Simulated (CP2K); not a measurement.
# CH3BF3Ge+ (SMILES [CH3][Ge+]([F])[B](F)F) at Pade/DZVP-MOLOPT-SCAN-GTH (core potential, ngrids 5), part 2 of 2

CP2K 2026.2.

**3. Doublet neutral CH3BF3Ge at the same level**

run.inp

```
&FORCE_EVAL
  METHOD Quickstep
  &DFT
    BASIS_SET_FILE_NAME BASIS_MOLOPT_UZH
    POTENTIAL_FILE_NAME POTENTIAL_UZH
    MULTIPLICITY 2
    LSD T
    &QS
      METHOD GAPW
      EPS_DEFAULT 1.0E-10
    &END QS
    &MGRID
      CUTOFF 320
      REL_CUTOFF 60
      NGRIDS 5
    &END MGRID
    &POISSON
      PERIODIC NONE
      POISSON_SOLVER MT
      &MT
        ALPHA 7
        REL_CUTOFF 1.5
      &END MT
    &END POISSON
    &SCF
      SCF_GUESS ATOMIC
      EPS_SCF 1.0E-07
      MAX_SCF 30
      &OT
        MINIMIZER DIIS
        PRECONDITIONER FULL_SINGLE_INVERSE
      &END OT
      &OUTER_SCF
        EPS_SCF 1.0E-07
        MAX_SCF 8
      &END OUTER_SCF
    &END SCF
    &XC
      &XC_FUNCTIONAL
        &PADE
        &END PADE
      &END XC_FUNCTIONAL
    &END XC
    &PRINT
      &MOMENTS
        PERIODIC F
        REFERENCE COM
        MAX_MOMENT 1
      &END MOMENTS
      &MO_CUBES
        NLUMO 5
        NHOMO -1
        WRITE_CUBE F
      &END MO_CUBES
      &HIRSHFELD OFF
      &END HIRSHFELD
    &END PRINT
  &END DFT
  # atoms, cell and kinds
  &SUBSYS
    &CELL
      ABC 16.7 14.8 13.2
      PERIODIC NONE
    &END CELL
    &COORD
      SCALED T
      C    0.36601048   0.46973345   0.49805265
      Ge   0.48310988   0.49912466   0.49950341
      F    0.48533862   0.61593953   0.49802235
      B    0.61335778   0.46648412   0.50175871
      F    0.66011886   0.53441791   0.50614432
      F    0.63572066   0.38406047   0.49858447
      H    0.35548832   0.39700980   0.49386629
      H    0.33988114   0.50441385   0.43249205
      H    0.33998653   0.49788074   0.56750795
    &END COORD
    &KIND C
      BASIS_SET DZVP-MOLOPT-SCAN-GTH-q4
      POTENTIAL GTH-PBE-q4
    &END KIND
    &KIND Ge
      BASIS_SET DZVP-MOLOPT-SCAN-GTH-q4
      POTENTIAL GTH-PBE-q4
    &END KIND
    &KIND F
      BASIS_SET DZVP-MOLOPT-SCAN-GTH-q7
      POTENTIAL GTH-PBE-q7
    &END KIND
    &KIND B
      BASIS_SET DZVP-MOLOPT-SCAN-GTH-q3
      POTENTIAL GTH-PBE-q3
    &END KIND
    &KIND H
      BASIS_SET DZVP-MOLOPT-SCAN-GTH-q1
      POTENTIAL GTH-PBE-q1
    &END KIND
  &END SUBSYS
&END FORCE_EVAL

&GLOBAL
  PROJECT run
  RUN_TYPE ENERGY
  PRINT_LEVEL MEDIUM
&END GLOBAL
```

The run is started by

```sh
$ OMP_NUM_THREADS=4 cp2k.psmp run.inp > run.out
```

The program printed:

```text
CP2K| version string:                                       CP2K version 2026.2
 CP2K| Input file name                                                   run.inp

 GLOBAL| Basis set file name                                    BASIS_MOLOPT_UZH
 GLOBAL| Potential file name                                       POTENTIAL_UZH
 GLOBAL| Coordinate file name                                      __STD_INPUT__
 GLOBAL| Method name                                                        CP2K
 GLOBAL| Project name                                                        run
 GLOBAL| Run type                                                         ENERGY
 GLOBAL| FFT library                                                       FFTW3
 GLOBAL| Diagonalization library                                       ScaLAPACK
 GLOBAL| Global print level                                               MEDIUM
 GLOBAL| Total number of message passing processes                             1
 GLOBAL| Number of threads for this process                                    4
 GLOBAL| CPU model name                          Intel(R) Xeon(R) Platinum 8488C

 CELL| Volume [angstrom^3]:                                          3262.512000
 CELL| Vector a [angstrom]:      16.700     0.000     0.000   |a| =    16.700000
 CELL| Vector b [angstrom]:       0.000    14.800     0.000   |b| =    14.800000
 CELL| Vector c [angstrom]:       0.000     0.000    13.200   |c| =    13.200000
 CELL| Angle (b,c), alpha [degree]:                                    90.000000
 CELL| Angle (a,c), beta  [degree]:                                    90.000000
 CELL| Angle (a,b), gamma [degree]:                                    90.000000
 CELL| Numerically orthorhombic:                                             YES
 CELL| Periodicity                                                          NONE

 GENERATE|  Preliminary Number of Bonds generated:                             0
 GENERATE|  Achieved consistency in connectivity generation.

 DFT| Spin unrestricted (spin-polarized) Kohn-Sham calculation               UKS
 DFT| Multiplicity                                                             2
 DFT| Number of spin states                                                    2
 DFT| Charge                                                                   0
 DFT| Self-interaction correction (SIC)                                       NO
 DFT| Cutoffs: density                                              1.000000E-10
 DFT|          gradient                                             1.000000E-10
 DFT|          tau                                                  1.000000E-10
 DFT|          cutoff_smoothing_range                               0.000000E+00
 DFT| XC density smoothing                                                  NONE
 DFT| XC derivatives                                                          PW

 FUNCTIONAL| PADE:

 QS| Method:                                                                GAPW
 QS| Density plane wave grid type                        NON-SPHERICAL FULLSPACE
 QS| Number of grid levels:                                                    5
 QS| Density cutoff [a.u.]:                                                160.0
 QS| Multi grid cutoff [a.u.]: 1) grid level                               160.0
 QS|                           2) grid level                                53.3
 QS|                           3) grid level                                17.8
 QS|                           4) grid level                                 5.9
 QS|                           5) grid level                                 2.0
 QS| Grid level progression factor:                                          3.0
 QS| Relative density cutoff [a.u.]:                                        30.0
 QS| Interaction thresholds: eps_pgf_orb:                                1.0E-05
 QS|                         eps_filter_matrix:                          0.0E+00
 QS|                         eps_core_charge:                            1.0E-12
 QS|                         eps_rho_gspace:                             1.0E-10
 QS|                         eps_rho_rspace:                             1.0E-10
 QS|                         eps_gvg_rspace:                             1.0E-05
 QS|                         eps_ppl:                                    1.0E-02
 QS|                         eps_ppnl:                                   1.0E-07
 QS| GAPW|      One center basis from orbital basis primitives
 QS| GAPW|                   eps_fit:                                    1.0E-04
 QS| GAPW|                   eps_iso:                                    1.0E-12
 QS| GAPW|                   eps_svd:                                    1.0E-08
 QS| GAPW|                   eps_cpc:                                    1.0E-10
 QS| GAPW|   atom-r-grid: quadrature:                                     GC_LOG
 QS| GAPW|      atom-s-grid:  max l :                                          4
 QS| GAPW|      max_l_rho0 :                                                   2
 QS| GAPW|      At least one kind is NOT PAW, i.e. it has only soft AO
 QS| GAPW|      The NOT PAW atoms are treated fully GPW

 ATOMIC KIND INFORMATION

  1. Atomic kind: C                                     Number of atoms:       1

     Orbital Basis Set                                   DZVP-MOLOPT-SCAN-GTH-q4

       Number of orbital shell sets:                                           1
[... 240 lines left out ...]
  Step     Update method      Time    Convergence         Total energy    Change
[... 18 lines left out ...]
  Core Hamiltonian energy:                                     63.57228445326172
  Hartree energy:                                              79.91569639784102
  Exchange-correlation energy:                                -15.52162819029154
[... 4 lines left out ...]
  Total energy:                                               -86.49107537446537
[... 1 line left out ...]
  outer SCF iter =    1 RMS gradient =   0.99E-03 energy =        -86.4910753745
[... 13 lines left out ...]
  Step     Update method      Time    Convergence         Total energy    Change
[... 18 lines left out ...]
  Core Hamiltonian energy:                                     63.32116371942316
  Hartree energy:                                              80.03104165205269
  Exchange-correlation energy:                                -15.47071801531078
[... 4 lines left out ...]
  Total energy:                                               -86.56810720855538
[... 1 line left out ...]
  outer SCF iter =    2 RMS gradient =   0.65E-05 energy =        -86.5681072086
[... 13 lines left out ...]
  Step     Update method      Time    Convergence         Total energy    Change
  ------------------------------------------------------------------------------
     1 OT DIIS     0.80E-01    4.0     0.00000520       -86.5681072437 -3.51E-08
     2 OT DIIS     0.80E-01    1.9     0.00000427       -86.5681072501 -6.38E-09
     3 OT DIIS     0.80E-01    2.1     0.00000200       -86.5681072623 -1.22E-08
[... 5 lines of this table left out ...]
     9 OT DIIS     0.80E-01    2.1     0.00000009       -86.5681072658 -9.78E-12

  *** SCF run converged in     9 steps ***

  Electronic density on regular grids:        -32.1414667917        2.8585332083
  Core density on regular grids:                6.9999999980      -28.0000000020
  Hard and soft densities (Lebedev):          -48.4635046623      -45.6049724774
  Total Rho_soft + Rho1_hard - Rho1_soft      -34.9999989765
  Total charge density (r-space):             -27.9999989785
  Total Rho_soft + Rho0_soft (g-space):         0.0000009358

  Overlap energy of the core charge distribution:               0.00000647310564
  Self energy of the core charge distribution:               -225.01637574802965
  Core Hamiltonian energy:                                     63.32130333156604
  Hartree energy:                                              80.03089717882085
  Exchange-correlation energy:                                -15.47072871683034

  GAPW| Exc from hard and soft atomic rho1:                    -3.04393614683263
  GAPW| local Eh = 1 center integrals:                         13.61072636243880

  Total energy:                                               -86.56810726576128

  outer SCF iter =    3 RMS gradient =   0.88E-07 energy =        -86.5681072658
  outer SCF loop converged in   3 iterations or   69 steps

  Integrated spin density:                                          0.9999998010
  Integrated absolute spin density:                                 1.0508487677
  Ideal and single determinant S**2 :                    0.750000       0.751895

 !-----------------------------------------------------------------------------!
                     Mulliken Population Analysis

 #  Atom  Element  Kind  Atomic population (alpha,beta) Net charge  Spin moment
       1     C        1         2.164825     2.198337    -0.363163    -0.033512
       2     Ge       2         2.059373     1.245700     0.694927     0.813673
       3     F        3         3.752090     3.726780    -0.478870     0.025310
[... 5 lines of this table left out ...]
       9     H        5         0.468666     0.459315     0.072019     0.009352
 # Total charge and spin       18.000000    17.000000    -0.000000     1.000000

 !-----------------------------------------------------------------------------!

 ELECTRIC/MAGNETIC MOMENTS
  Reference Point [Bohr]             16.44149602     13.94133144     12.47309683
  Charges
    Electronic=    -35.00000000    Core=    35.00000000    Total=    -0.00000000
  Dipoles are based on the traditional operator.
  Dipole moment [Debye]
    X= -0.1646257E+01 Y= -0.2265674E+01 Z=  0.1271340E-01  Total=      2.8006431

  Eigenvalues of the occupied subspace spin            1
 ---------------------------------------------
      -1.18055284     -1.15740300     -1.04470182     -0.65768020
      -0.55072152     -0.51545862     -0.50308152     -0.47398286
      -0.45400458     -0.41715602     -0.40235331     -0.39457799
      -0.39034064     -0.35779353     -0.34636735     -0.34367263
      -0.27926598     -0.14873508
 Fermi Energy [eV] :   -4.047287

  Eigenvalues of the occupied subspace spin            2
 ---------------------------------------------
      -1.17908766     -1.15603175     -1.04088521     -0.65609524
      -0.54834602     -0.51417753     -0.49392345     -0.46987438
      -0.44928672     -0.41438929     -0.40144926     -0.39356403
      -0.38757649     -0.35329525     -0.33876494     -0.33846556
      -0.27296854
 Fermi Energy [eV] :   -7.427852

  Using OT eigensolver for additional unoccupied orbitals spin            1
  Lowest Eigenvalues of the unoccupied subspace spin            1
 -----------------------------------------------------
 OT| Eigensolver reached convergence in 59 iterations
      -0.07868889     -0.03283374     -0.02612137      0.06355152
       0.12270484

  Using OT eigensolver for additional unoccupied orbitals spin            2
  Lowest Eigenvalues of the unoccupied subspace spin            2
 -----------------------------------------------------
 OT| Eigensolver reached convergence in 55 iterations
      -0.11746024     -0.06565069     -0.01676597     -0.01192824
       0.06746299

 HOMO - LUMO gap [eV] :    1.906054
 HOMO - LUMO gap [eV] :    4.231596

 ENERGY| Total FORCE_EVAL ( QS ) energy [hartree]            -86.568107265761284

 MEMORY| Estimated peak process memory [MiB]                                2100

 -------------------------------------------------------------------------------
 ----                             MULTIGRID INFO                            ----
 -------------------------------------------------------------------------------
 count for grid        1:          39575          cutoff [a.u.]          160.00
 count for grid        2:          14428          cutoff [a.u.]           53.33
 count for grid        3:           6745          cutoff [a.u.]           17.78
 count for grid        4:            869          cutoff [a.u.]            5.93
 count for grid        5:              0          cutoff [a.u.]            1.98
 total gridlevel count  :          61617

 -------------------------------------------------------------------------------
 -                                                                             -
 -                                T I M I N G                                  -
 -                                                                             -
 -------------------------------------------------------------------------------
 SUBROUTINE                       CALLS  ASD         SELF TIME        TOTAL TIME
                                MAXIMUM       AVERAGE  MAXIMUM  AVERAGE  MAXIMUM
 CP2K                                 1  1.0    0.493    0.493  158.788  158.788
 qs_energies                          1  2.0    0.000    0.000  154.568  154.568
 scf_env_do_scf                       1  3.0    0.000    0.000  152.142  152.142
 scf_env_do_scf_inner_loop           69  4.0    0.008    0.008  146.581  146.581
 fft_wrap_pw1pw2                   1670  9.3    0.044    0.044  101.803  101.803
 fft_wrap_pw1pw2_160                557 10.0   20.384   20.384   95.190   95.190
 qs_ks_update_qs_env                 72  5.0    0.001    0.001   91.529   91.529
 rebuild_ks_matrix                   69  6.0    0.000    0.000   91.519   91.519
 qs_ks_build_kohn_sham_matrix        69  7.0    0.023    0.023   91.518   91.518
 qs_rho_update_rho_low               70  5.0    0.003    0.003   59.738   59.738
 calculate_rho_elec                 140  6.0    1.804    1.804   59.632   59.632
 density_rs2pw                      140  7.0    0.015    0.015   53.432   53.432
 fft3d_s                           1671 11.3   50.055   50.055   50.070   50.070
 sum_up_and_integrate                69  8.0    0.004    0.004   31.885   31.885
 integrate_v_rspace                 138  9.0    0.011    0.011   31.198   31.198
 -------------------------------------------------------------------------------

 -------------------------------------------------------------------------------
```

Run time: 2.7 min. Hardware: 4 threads of Intel Xeon Platinum 8488C (Sapphire Rapids), shared host; peak memory 2.2 GiB.

**4. Results**

The summary covers parts 1 to 2.

At Pade/DZVP-MOLOPT-SCAN-GTH (core potential, ngrids 5):

| quantity | value |
| --- | --- |
| singlet CH3BF3Ge+: total energy | -86.30911 Eh |
| singlet CH3BF3Ge+: HOMO energy | -13.60 eV |
| singlet CH3BF3Ge+: LUMO energy | -10.01 eV |
| singlet CH3BF3Ge+: HOMO–LUMO gap | 3.59 eV |
| doublet neutral CH3BF3Ge: total energy | -86.56811 Eh |
| doublet neutral CH3BF3Ge: dipole moment | 2.80 D |
| doublet neutral CH3BF3Ge: HOMO energy (highest over α and β) | -4.05 eV |
| doublet neutral CH3BF3Ge: LUMO energy (lowest over α and β) | -3.20 eV |
| doublet neutral CH3BF3Ge: ⟨S²⟩ | 0.752 |
| vertical electron affinity (to the doublet neutral) | 7.048 eV |

What this shows: At fixed nuclei the extra electron is bound by 7.05 eV (163 kcal/mol).
